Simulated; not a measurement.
# NbSi: which structure is lowest

2 trial structures of NbSi are relaxed, then compared.

Method: DFT PBE, scalar-relativistic, plane waves, PAW.

1 further run of the same task is left out (it didn't finish).

## Step 1: The starting structure

The structure is orthorhombic, space group Pmma (No. 51). The conventional cell has a = 4.504 Å, b = 2.980 Å, c = 4.598 Å, α = 90.00°, β = 90.00°, γ = 90.00°. Around Nb (site symmetry mm2) lie 8 Si at 2.74 to 2.76 Å and 4 Nb at 2.83 to 2.98 Å. Si (site symmetry mm2) has 8 Nb at 2.74 to 2.76 Å as nearest neighbours.

As a file:

```cif
data_structure
_symmetry_space_group_name_H-M 'Pmma'
_symmetry_Int_Tables_number 51
_cell_length_a 4.5036
_cell_length_b 2.9803
_cell_length_c 4.5982
_cell_angle_alpha 90.000
_cell_angle_beta 90.000
_cell_angle_gamma 90.000
_cell_volume 61.72
loop_
_atom_site_label
_atom_site_type_symbol
_atom_site_symmetry_multiplicity
_atom_site_Wyckoff_symbol
_atom_site_fract_x
_atom_site_fract_y
_atom_site_fract_z
_atom_site_occupancy
Nb1 Nb 2 e 0.75000 0.00000 0.68700 1
Si1 Si 2 f 0.75000 0.50000 0.18800 1
```

This is candidate A: AuCd (B19) type (Pmma, No. 51).

## Step 2: Quick check of gap, pressure and forces (candidate A)

input.yaml

```yaml
crystal:
  lattice:
    - [4.5035860869, 0.0, 0.0]
    - [0.0, 2.9803143222, 0.0]
    - [0.0, 0.0, 4.59819924]
  atoms:
    - { symbol: Nb, position: [0.75, 0.0, 0.687] }
    - { symbol: Nb, position: [0.25, 0.0, 0.313] }
    - { symbol: Si, position: [0.75, 0.5, 0.188] }
    - { symbol: Si, position: [0.25, 0.5, 0.812] }
basis:
  ecutwfc: 420
kpoints:
  mp_grid: { grid: [4, 6, 4] }
hamiltonian:
  xc: pbe
scf:
  occupations: { method: gaussian, width: 0.1 }
  lower_state_search: "off"
output:
  forces: true
  stress: true
  eigenvalues: true
```

Started as:

```
dft run input.yaml --threads 1 --pin off --max-ram 2560MiB --backend cpu --events-out ev --progress --plain --runs-dir out
```

The log of the run, shortened:

```text
Warning: RAYON_NUM_THREADS=1 ignored (pool sized by the plan → 1); use --threads N
[...]
Pseudopotentials: kind: paw
Pseudopotential: Nb, paw, valence charge 13, recommended cutoff 420 eV (normal), Nb.paw
Pseudopotential: Si, paw, valence charge 4, recommended cutoff 420 eV (normal), Si.paw
Functional definition: PBE
[...]
Crystal: 4 atoms, lattice volume = 61.717 Å³
Basis set: ecut = 420 eV, 1201 PW (Γ), exchange–correlation on 64×40×64 points (8 copies of the dense FFT grid, shifted against one another)
Bands: 21, of which v1, the nominal top of the filled ones, is band 17 counted from 1 (16 counted from 0)
Symmetry: 8 space group operations
Space group: Pmma (ITA 51), of the structure as read, at distance tolerance 4.0e-5 Å
[...]
SCF converged after 6 iterations
Free energy (F): -10376.934482 eV
[...]
E sigma→0 (E₀):  -10376.926209 eV
Entropy (-TS):   -0.016546 eV (-4.136 meV/atom)
Fermi energy:    15.698787 eV
[...]
--- Forces (eV/Å), atoms counted from 1 ---
  atom   1  Nb     0.00000000     0.00000000     1.10620931
  atom   2  Nb     0.00000000     0.00000000    -1.10620931
  atom   3  Si     0.00000000     0.00000000    -0.16890947
  atom   4  Si     0.00000000     0.00000000     0.16890947
[...]
--- Stress (GPa, compression-positive) ---
        9.587825       0.000000       0.000000
        0.000000      -2.449385       0.000000
        0.000000       0.000000       2.936269
  P = ⅓ Tr σ = 3.3582 GPa (33.582 kbar)
--- Band table (eV; the first three rows and the last of 36) ---
[... band rows left out ...]
[...]
```

Run time: 2.1 s. Hardware: 1 thread of Arm Neoverse V2, shared host; peak memory 0.32 GiB.

The probe gives pressure 3.4 GPa, largest force 1.11 eV/Å, gap on this mesh none (metal). Stress or forces are large, so a loose relaxation on a coarse mesh comes first.

(Part 1 of 4 ends here.)
